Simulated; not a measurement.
# Ca2GaPd2: one candidate structure

Aim: relax Ca2GaPd2 from this start, ThCr2Si2 type (I4/mmm, No. 139), and see where it ends.

Program: an electronic-structure code. Level of theory: DFT PBE, scalar-relativistic, plane waves, PAW. These are calculated values, not measurements.

**1. The starting structure**

It takes space group I4/mmm (No. 139, tetragonal). The conventional cell has a = 4.325 Å, b = 4.325 Å, c = 11.347 Å, α = 90.00°, β = 90.00°, γ = 90.00°. Ca (site symmetry -4m2) is surrounded by 4 Pd at 2.58 Å. Ga (site symmetry 4/mmm) is surrounded by 8 Pd at 3.38 Å and 8 Ca at 3.57 Å. Around Pd (site symmetry 4mm) lie 4 Ca at 2.58 Å and 1 Pd at 2.86 Å.

Structure file:

```
CELL_PARAMETERS angstrom
-2.16237 2.16237 5.67354
2.16237 -2.16237 5.67354
2.16237 2.16237 -5.67354
ATOMIC_POSITIONS crystal
Ca 0.25000 0.75000 0.50000
Ca 0.75000 0.25000 0.50000
Ga 0.00000 0.00000 0.00000
Pd 0.62600 0.62600 0.00000
Pd 0.37400 0.37400 0.00000
```

**2. Probe: one point at the start**

File input.yaml:

```yaml
crystal:
  lattice:
    - [-2.1623690548, 2.1623690548, 5.6735425696]
    - [2.1623690548, -2.1623690548, 5.6735425696]
    - [2.1623690548, 2.1623690548, -5.6735425696]
  atoms:
    - { symbol: Ca, position: [0.25, 0.75, 0.5] }
    - { symbol: Ca, position: [0.75, 0.25, 0.5] }
    - { symbol: Ga, position: [0.0, 0.0, 0.0] }
    - { symbol: Pd, position: [0.626, 0.626, 0.0] }
    - { symbol: Pd, position: [0.374, 0.374, 0.0] }
basis:
  ecutwfc: 420
kpoints:
  mp_grid: { grid: [6, 6, 6] }
hamiltonian:
  xc: pbe
scf:
  occupations: { method: gaussian, width: 0.1 }
  lower_state_search: "off"
output:
  forces: true
  stress: true
  eigenvalues: true
```

Run with:

```
$ dft run input.yaml --threads 1 --pin off --max-ram 2560MiB --backend cpu --events-out ev --progress --plain --runs-dir out
```

The log of the run (excerpt; [...] marks lines left out):

```text
[...]
SCF converged after 9 iterations
Free energy (F): -21361.553307 eV
[...]
E sigma→0 (E₀):  -21361.548120 eV
Entropy (-TS):   -0.010374 eV (-2.075 meV/atom)
Fermi energy:    11.219734 eV
[...]
--- Forces (eV/Å), atoms counted from 1 ---
  atom   1  Ca     0.00000000     0.00000000     0.00000000
  atom   2  Ca    -0.00000000    -0.00000000     0.00000000
  atom   3  Ga     0.00000000     0.00000000    -0.00000000
  atom   4  Pd    -0.00000000    -0.00000000    -3.11644222
  atom   5  Pd     0.00000000     0.00000000     3.11644222
[...]
--- Stress (GPa, compression-positive) ---
       16.953040       0.000000       0.000000
        0.000000      16.953040      -0.000000
        0.000000      -0.000000       6.266208
  P = ⅓ Tr σ = 13.3908 GPa (133.908 kbar)
--- Band table (eV; the first three rows and the last of 30) ---
[...]
```

It took 6.6 s on 1 thread of Arm Neoverse V2, shared host; peak memory 0.41 GiB.

Read-out: pressure 13.4 GPa, largest force 3.12 eV/Å, gap on this mesh none (metal). With stress or forces this large, a rough relaxation on a coarse mesh goes ahead of the careful one.

**3. Coarse relaxation**

input.yaml: that of step 2 with these lines changed.

```diff
@@ -24 +24,6 @@
   eigenvalues: true
+relax:
+  adjacent_minimum: "off"
+  f_tol: 0.04
+  max_steps: 70
+  cell: { stress_tol: 0.4 }
```

Run with:

```
$ dft run input.yaml --threads 1 --pin off --max-ram 2560MiB --backend cpu --events-out ev --progress --plain --runs-dir out
```

The log of the run:

```text
Warning: RAYON_NUM_THREADS=1 ignored (pool sized by the plan → 1); use --threads N
basis.fft_grid_basis auto: the FFT boxes are laid along the combinations [[1, 0, 1], [0, 1, 1], [0, 0, 1]] of the cell's own vectors, 4.325, 4.325 and 6.445 Å long. The dense box has 30×30×45 points. Along the cell's own vectors, as sized, it would have 45×45×45, 2.25 times as many. Of the 16 symmetry operations that the crystal satisfies within crystal.symmetry.tolerance (time reversal apart; of a slab, those that keep its plane) the dense box along the cell's own vectors carries 16, and the one as laid loses 12 of those. basis.fft_grid_basis: typed keeps the cell's own vectors: state it where this run's energies or levels are differenced outside the engine with another run's, or held beside a run that keeps those vectors.
Engine: dft, aarch64-unknown-linux-gnu
Pseudopotentials: kind: paw
Pseudopotential: Ca, paw, valence charge 10, recommended cutoff 420 eV (normal), Ca.paw
Pseudopotential: Ga, paw, valence charge 13, recommended cutoff 420 eV (normal), Ga.paw
Pseudopotential: Pd, paw, valence charge 18, recommended cutoff 420 eV (normal), Pd.paw
Functional definition: PBE
  parameter kappa = 0.804
  parameter beta = 0.06672455060314922
  exchange = pbe_x(kappa = kappa, mu = beta*pi^2/3)
  correlation = pbe_c(beta = beta)
Crystal: 5 atoms, lattice volume = 106.114 Å³
Basis set: ecut = 420 eV, 2043 PW (Γ), FFT grids on a1+a3, a2+a3, a3, exchange–correlation on 60×60×90 points (8 copies of the dense FFT grid, shifted against one another)
Bands: 42, of which v1, the nominal top of the filled ones, is band 35 counted from 1 (34 counted from 0)
Symmetry: 16 space group operations
Space group: I4/mmm (ITA 139), of the structure as read, at distance tolerance 4.7e-5 Å
k-points: 30 of 216
Non-local potential: Ca, projectors of the file, l = 0: 3, l = 1: 2, l = 2: 2
Non-local potential: Ga, projectors of the file, l = 0: 2, l = 1: 2, l = 2: 3, l = 3: 1
Non-local potential: Pd, projectors of the file, l = 0: 2, l = 1: 2, l = 2: 2, l = 3: 1
PAW form: soft (Blöchl's): semilocal exchange-correlation on the pseudo side does not see the compensation charge
PAW one-centre angular grid: Ca, 110 points (default); XC on 64 Gauss nodes
PAW one-centre angular grid: Ga, 590 points (default); XC on 64 Gauss nodes
PAW one-centre angular grid: Pd, 590 points (default); XC on 64 Gauss nodes
Initial density: superposition of atomic densities (neutral atoms: chi_scale 0, normalization atom), corrected by the library's trained network
Initial wavefunctions: pseudopotential atomic-orbital guess
Functional: x = pbe(κ = 0.804, μ = 0.2195149727645171), c = pbe(β = 0.06672455060314922)
SCF iter   1: F=—  HF=-21361.562016 eV  |F-HF|=—  |Δ(HF+E_count)|=         —  Δρ=4.63e-3  dr2=7.08e-2  ethr=1.77e-3  ⟨swp⟩=7.9  Hψ=5433  notcnv=0
preconditioner: auto → Kerker (q_TF=auto, 2.539 Å⁻¹)  [metal: Δε(μ)=0.036 eV  Ē_g=12.470 eV  σ=0.100 eV  W_gap=0.20  n_scr=32 (ndim 8)  ℏωp=25.2 eV  f_vac=0.000  D(μ)=1.92/eV (n_scr^D=10)]
SCF iter   2: F=—  HF=-21361.556146 eV  |F-HF|=—  |Δ(HF+E_count)|=   5.87e-3  Δρ=2.41e-3  dr2=1.65e-2  ethr=1.03e-4  ⟨swp⟩=1.0  Hψ=1502  notcnv=0
SCF iter   3: F=—  HF=-21361.554268 eV  |F-HF|=—  |Δ(HF+E_count)|=   1.88e-3  Δρ=1.92e-3  dr2=5.51e-3  ethr=2.39e-5  ⟨swp⟩=2.0  Hψ=1579  notcnv=0
SCF iter   4: F=—  HF=-21361.553451 eV  |F-HF|=—  |Δ(HF+E_count)|=   8.16e-4  Δρ=5.74e-4  dr2=8.77e-4  ethr=7.98e-6  ⟨swp⟩=2.0  Hψ=1497  notcnv=0
SCF iter   5: F=—  HF=-21361.553340 eV  |F-HF|=—  |Δ(HF+E_count)|=   1.11e-4  Δρ=1.54e-4  dr2=3.48e-5  ethr=1.27e-6  ⟨swp⟩=2.0  Hψ=1437  notcnv=0
SCF iter   6: F=—  HF=-21361.553310 eV  |F-HF|=—  |Δ(HF+E_count)|=   3.07e-5  Δρ=8.94e-5  dr2=9.64e-6  ethr=5.05e-8  ⟨swp⟩=2.0  Hψ=1757  notcnv=0
SCF iter   7: F=—  HF=-21361.553306 eV  |F-HF|=—  |Δ(HF+E_count)|=   3.44e-6  Δρ=3.90e-5  dr2=1.63e-6  ethr=1.40e-8  ⟨swp⟩=2.0  Hψ=1759  notcnv=0
SCF iter   8: F=—  HF=-21361.553306 eV  |F-HF|=—  |Δ(HF+E_count)|=   1.12e-7  Δρ=8.99e-6  dr2=1.28e-7  ethr=2.36e-9  ⟨swp⟩=2.0  Hψ=1745  notcnv=0
SCF iter   9: F=-21361.553307 eV  HF=-21361.553307 eV  |F-HF|=7.98e-9  |Δ(HF+E_count)|=   5.26e-8  Δρ=3.08e-6  dr2=2.23e-8  ethr=1.45e-10  ⟨swp⟩=8.4  Hψ=4500  notcnv=0
SCF 1 converged in 9 iterations: F = -21361.553307 eV  dr2 = 2.23e-8
relax step   1: F+E_penalty+E_count = -21361.55330650 eV  Δ(F+E_penalty+E_count) = +0.000e0 eV  max|allowed force component| = 3.116e0 eV/Å  Δτ_max = 0.0000 Å  P = +13.391 GPa  Ω = 106.114 Å³  (9 SCF iters, dr2 threshold 1.00e-7 eV, accepted)
[... from here on, the SCF cycles and remarks between the steps are left out ...]
relax step   2: F+E_penalty+E_count = -21362.80263997 eV  Δ(F+E_penalty+E_count) = -1.249e0 eV  max|allowed force component| = 1.967e-1 eV/Å  Δτ_max = 0.1951 Å  P = +5.822 GPa  Ω = 114.970 Å³  energy of the carried Pulay correction = -1.761e-3 eV  (9 SCF iters, dr2 threshold 5.00e-7 eV, accepted)
relax step   3: F+E_penalty+E_count = -21363.04163620 eV  Δ(F+E_penalty+E_count) = -2.390e-1 eV  max|allowed force component| = 2.637e-1 eV/Å  Δτ_max = 0.0438 Å  P = +1.654 GPa  Ω = 124.943 Å³  energy of the carried Pulay correction = -3.583e-3 eV  (9 SCF iters, dr2 threshold 5.00e-7 eV, accepted)
relax step   4: F+E_penalty+E_count = -21363.10630943 eV  Δ(F+E_penalty+E_count) = -6.467e-2 eV  max|allowed force component| = 6.264e-2 eV/Å  Δτ_max = 0.0124 Å  P = -0.331 GPa  Ω = 131.009 Å³  energy of the carried Pulay correction = -4.617e-3 eV  (9 SCF iters, dr2 threshold 5.00e-7 eV, accepted)
relax step   5: F+E_penalty+E_count = -21363.12607651 eV  Δ(F+E_penalty+E_count) = -1.977e-2 eV  max|allowed force component| = 7.615e-2 eV/Å  Δτ_max = 0.0264 Å  P = -0.677 GPa  Ω = 131.694 Å³  energy of the carried Pulay correction = -4.731e-3 eV  (8 SCF iters, dr2 threshold 5.00e-7 eV, accepted)
relax step   6: F+E_penalty+E_count = -21363.20373721 eV  Δ(F+E_penalty+E_count) = -7.766e-2 eV  max|allowed force component| = 1.863e-1 eV/Å  Δτ_max = 0.0571 Å  P = -0.828 GPa  Ω = 129.983 Å³  energy of the carried Pulay correction = -4.446e-3 eV  (9 SCF iters, dr2 threshold 5.00e-7 eV, accepted)
relax step   7: F+E_penalty+E_count = -21363.30946245 eV  Δ(F+E_penalty+E_count) = -1.057e-1 eV  max|allowed force component| = 4.520e-1 eV/Å  Δτ_max = 0.0615 Å  P = -0.896 GPa  Ω = 127.369 Å³  energy of the carried Pulay correction = -4.003e-3 eV  (9 SCF iters, dr2 threshold 5.00e-7 eV, accepted)
relax step   8: F+E_penalty+E_count = -21363.45918134 eV  Δ(F+E_penalty+E_count) = -1.497e-1 eV  max|allowed force component| = 7.379e-1 eV/Å  Δτ_max = 0.0746 Å  P = -1.437 GPa  Ω = 124.238 Å³  energy of the carried Pulay correction = -3.459e-3 eV  (8 SCF iters, dr2 threshold 5.00e-7 eV, accepted)
relax step   9: F+E_penalty+E_count = -21363.69064521 eV  Δ(F+E_penalty+E_count) = -2.315e-1 eV  max|allowed force component| = 1.181e0 eV/Å  Δτ_max = 0.0801 Å  P = -1.496 GPa  Ω = 119.982 Å³  energy of the carried Pulay correction = -2.697e-3 eV  (9 SCF iters, dr2 threshold 5.00e-7 eV, accepted)
relax step  10: F+E_penalty+E_count = -21363.96687194 eV  Δ(F+E_penalty+E_count) = -2.762e-1 eV  max|allowed force component| = 1.588e0 eV/Å  Δτ_max = 0.0957 Å  P = -1.389 GPa  Ω = 115.438 Å³  energy of the carried Pulay correction = -1.850e-3 eV  (8 SCF iters, dr2 threshold 5.00e-7 eV, accepted)
relax step  11: F+E_penalty+E_count = -21364.27138200 eV  Δ(F+E_penalty+E_count) = -3.045e-1 eV  max|allowed force component| = 6.956e-1 eV/Å  Δτ_max = 0.1803 Å  P = +1.169 GPa  Ω = 108.844 Å³  energy of the carried Pulay correction = -5.583e-4 eV  (8 SCF iters, dr2 threshold 5.00e-7 eV, accepted)
relax step  12: F+E_penalty+E_count = -21363.95817363 eV  Δ(F+E_penalty+E_count) = +3.132e-1 eV  max|allowed force component| = 4.193e-1 eV/Å  Δτ_max = 0.1948 Å  P = -8.220 GPa  Ω = 121.065 Å³  energy of the carried Pulay correction = -2.893e-3 eV  (9 SCF iters, dr2 threshold 5.00e-7 eV, rejected (line search))
relax step  13: F+E_penalty+E_count = -21364.29398984 eV  Δ(F+E_penalty+E_count) = -2.261e-2 eV  max|allowed force component| = 2.683e-1 eV/Å  Δτ_max = 0.0957 Å  P = +0.013 GPa  Ω = 110.575 Å³  energy of the carried Pulay correction = -9.049e-4 eV  (10 SCF iters, accepted)
relax step  14: F+E_penalty+E_count = -21364.30572271 eV  Δ(F+E_penalty+E_count) = -1.173e-2 eV  max|allowed force component| = 1.864e-2 eV/Å  Δτ_max = 0.0291 Å  P = -0.166 GPa  Ω = 110.203 Å³  energy of the carried Pulay correction = -8.310e-4 eV  (7 SCF iters, dr2 threshold 5.00e-7 eV, accepted)
relax step  15: F+E_penalty+E_count = -21364.72702438 eV  Δ(F+E_penalty+E_count) = -4.213e-1 eV  max|allowed force component| = 5.798e-3 eV/Å  Δτ_max = 0.0000 Å  P = +5.246 GPa  Ω = 110.203 Å³  stress off target by 7.71e0 GPa  SCF on the basis re-selected at this cell (its energy is not comparable with the rows above)  (9 SCF iters)
relax step  16: F+E_penalty+E_count = -21364.94907646 eV  Δ(F+E_penalty+E_count) = -2.221e-1 eV  max|allowed force component| = 4.419e-2 eV/Å  Δτ_max = 0.0256 Å  P = +2.413 GPa  Ω = 115.685 Å³  energy of the carried Pulay correction = -1.290e-3 eV  (8 SCF iters, dr2 threshold 5.00e-7 eV, accepted)
relax step  17: F+E_penalty+E_count = -21365.01583155 eV  Δ(F+E_penalty+E_count) = -6.676e-2 eV  max|allowed force component| = 8.594e-2 eV/Å  Δτ_max = 0.0343 Å  P = +0.572 GPa  Ω = 120.512 Å³  energy of the carried Pulay correction = -3.057e-3 eV  (8 SCF iters, dr2 threshold 5.00e-7 eV, accepted)
relax step  18: F+E_penalty+E_count = -21365.01753676 eV  Δ(F+E_penalty+E_count) = -1.705e-3 eV  max|allowed force component| = 4.659e-2 eV/Å  Δτ_max = 0.0124 Å  P = -0.144 GPa  Ω = 122.019 Å³  energy of the carried Pulay correction = -3.719e-3 eV  (7 SCF iters, dr2 threshold 5.00e-7 eV, accepted)
relax step  19: F+E_penalty+E_count = -21365.01805042 eV  Δ(F+E_penalty+E_count) = -5.137e-4 eV  max|allowed force component| = 2.774e-3 eV/Å  Δτ_max = 0.0053 Å  P = +0.003 GPa  Ω = 121.807 Å³  energy of the carried Pulay correction = -3.623e-3 eV  (5 SCF iters, dr2 threshold 1.36e-7 eV, accepted)
relax step  20: F+E_penalty+E_count = -21365.02037174 eV  Δ(F+E_penalty+E_count) = -2.321e-3 eV  max|allowed force component| = 3.124e-3 eV/Å  Δτ_max = 0.0000 Å  P = -0.013 GPa  Ω = 121.807 Å³  stress off target by 1.37e-2 GPa  SCF on the basis re-selected at this cell (its energy is not comparable with the rows above)  (6 SCF iters)
basis re-selected at this cell: Δ(F+E_penalty+E_count) = -2.321e-3 eV, ΔP = -0.016 GPa vs the last step (what re-selecting the basis moved, of the pressure what is left beyond the Pulay correction that the steps carried, after the strain that the cell walked since its last selection, with what the two solves' SCF thresholds leave and, on support functions, any second-order correction that the steps lacked; it is no measure of the basis error at this ecutwfc). The dense FFT grid was sized anew with the basis: this SCF ran on 40×40×40 points, the steps before it on 36×36×40, so part of this shift can come from that change (see relax.cell in the input reference). This SCF's stress stands 1.37e-2 GPa from its target on what of the cell is left free (relax.cell.stress_tol is 4.00e-1 GPa) and its largest allowed force component is 3.12e-3 eV/Å (relax.f_tol is 4.00e-2 eV/Å): within both
SCF converged after 6 iterations
Free energy (F): -21365.020372 eV
Harris-Foulkes:  -21365.020372 eV  (|F-HF|=2.07e-10)
Internal energy: -21365.007298 eV  (E = F + TS)
E sigma→0 (E₀):  -21365.013835 eV
Entropy (-TS):   -0.013074 eV (-2.615 meV/atom)
Fermi energy:    9.535754 eV
--- Per-component energies (eV) ---
  E_band       = -927.703809
  E_kinetic    = 1704.151918
  E_local      = -9186.821262  (includes V_loc(G=0)·N_el)
  E_nonlocal   = 982.842251
  E_hartree    = 3797.191192
  E_xc         = -681.642260
  E_vxc        = -824.108592  (∫ρ·V_xc dr)
  E_paw        = -11204.754469  (= ΣΔE_a)
  E_vpaw       = -1198.153606  (= ΣTr[D̂ρ^β])
  E_aug_tail   = 0.000308  (compensation charges beyond the density's cutoff)
  E_ewald      = -6775.974976
  E_smearing   = -0.013074  (= −TS)
  E_closure    = 0.000000  (closes the sum)
  Σ components = -21365.020372   (vs F -21365.020372, Δ=0.00e0)
--- Forces (eV/Å), atoms counted from 1 ---
  atom   1  Ca     0.00000000     0.00000000     0.00000000
  atom   2  Ca     0.00000000     0.00000000     0.00000000
  atom   3  Ga    -0.00000000     0.00000000     0.00000000
  atom   4  Pd    -0.00000000     0.00000000     0.00312403
  atom   5  Pd     0.00000000     0.00000000    -0.00312403
  max |Σ_I F_I| component: 2.60e-17 eV/Å
--- Stress (GPa, compression-positive) ---
       -0.013693       0.000000      -0.000000
        0.000000      -0.013693      -0.000000
       -0.000000      -0.000000      -0.012923
  P = ⅓ Tr σ = -0.0134 GPa (-0.134 kbar)
--- Band table (eV; the first three rows and the last of 30) ---
  k-point 0: bands = ["-74.6468", "-74.6329", "-40.5282", "-40.3778", "-40.3675", "-40.3675", "-40.3541", "-40.3541", "-31.4649", "-31.4512", "-12.6148", "-12.5282", "-12.4801", "-12.4801", "-12.4320", "-12.4320", "-5.1732", "-5.1587", "-5.0928", "-5.0716", "-5.0716", "2.5113", "6.0477", "6.0477", "6.0495", "6.3052", "6.6432", "6.8672", "6.9819", "7.4664", "7.4664", "7.4927", "8.3572", "8.7106", "10.2841", "10.2841", "10.9639", "12.6493", "12.7697", "12.7697", "13.0202", "13.0202"]
[... 3 lines left out ...]
--- Relaxed structure (18 steps of the walk, 17 accepted, 2 SCFs on fresh bases) ---
  F+E_penalty+E_count = -21365.02037174 eV   max|allowed force component| = 3.124e-3 eV/Å   (the final SCF, on the basis selected at the relaxed cell)
  cell:  # Å, volume = 121.8067 Å³
    - [-2.827921501293018, 2.827921501293018, 3.807821036559422]
    - [2.827921501293018, -2.827921501293018, 3.807821036559422]
    - [2.827921501293018, 2.827921501293018, -3.807821036559422]
  atoms:
    - { symbol: Ca, position: [0.24999999999999997, 0.7499999999999999, 0.49999999999999994] }
    - { symbol: Ca, position: [0.7499999999999999, 0.24999999999999997, 0.49999999999999994] }
    - { symbol: Ga, position: [-3.0575666872965974e-19, -3.0575666872965974e-19, 1.1467213692751955e-34] }
    - { symbol: Pd, position: [0.675024299178403, 0.675024299178403, 1.4100564370718244e-34] }
    - { symbol: Pd, position: [0.3249757008215969, 0.3249757008215969, 1.7723953554976557e-34] }
```

It took 2.8 min on 1 thread of Arm Neoverse V2, shared host; peak memory 0.46 GiB.

Step by step:

| step | E - E(step 1) (eV/cell) | largest force component (eV/Å) | pressure (GPa) | volume (Å³) |
| --- | --- | --- | --- | --- |
| 1 | 0.0000 | 3.1164 | 13.39 | 106.11 |
| 2 | -1.2493 | 0.1967 | 5.82 | 114.97 |
| 3 | -1.4883 | 0.2637 | 1.65 | 124.94 |
| 4 | -1.5530 | 0.0626 | -0.33 | 131.01 |
| 5 | -1.5728 | 0.0761 | -0.68 | 131.69 |
| 6 | -1.6504 | 0.1863 | -0.83 | 129.98 |
| 7 | -1.7562 | 0.4520 | -0.90 | 127.37 |
| 8 | -1.9059 | 0.7379 | -1.44 | 124.24 |
| 9 | -2.1373 | 1.1809 | -1.50 | 119.98 |
| 10 | -2.4136 | 1.5885 | -1.39 | 115.44 |
| 11 | -2.7181 | 0.6956 | 1.17 | 108.84 |
| 12 | -2.4049 | 0.4193 | -8.22 | 121.07 |
| 13 | -2.7407 | 0.2683 | 0.01 | 110.57 |
| 14 | -2.7524 | 0.0186 | -0.17 | 110.20 |
| 15 | -3.1737 | 0.0058 | 5.25 | 110.20 |
| 16 | -3.3958 | 0.0442 | 2.41 | 115.68 |
| 17 | -3.4625 | 0.0859 | 0.57 | 120.51 |
| 18 | -3.4642 | 0.0466 | -0.14 | 122.02 |
| 19 | -3.4647 | 0.0028 | 0.00 | 121.81 |
| 20 | -3.4671 | 0.0031 | -0.01 | 121.81 |

Step 1 is the start. Steps 15, 20 each repeat the geometry before them on a plane-wave basis chosen anew, so the energy can jump there without any move. Step 12 was tried and not accepted.

Lengths and angles in the start's conventional setting:

|  | before | after | change |
| --- | --- | --- | --- |
| a (Å) | 4.325 | 5.656 | +30.8 % |
| b (Å) | 4.325 | 5.656 | +30.8 % |
| c (Å) | 11.347 | 7.616 | -32.9 % |
| volume (Å³/atom) | 21.22 | 24.36 | +14.8 % |
| shortest distance (Å) | 2.580 | 2.475 | -4.1 % |
| space group (0.01 Å) | I4/mmm | I4/mmm | same |

Forces and stress were held to the start's 16 operations: a distortion of lower symmetry was not tested.

[end of part 1 of 2]
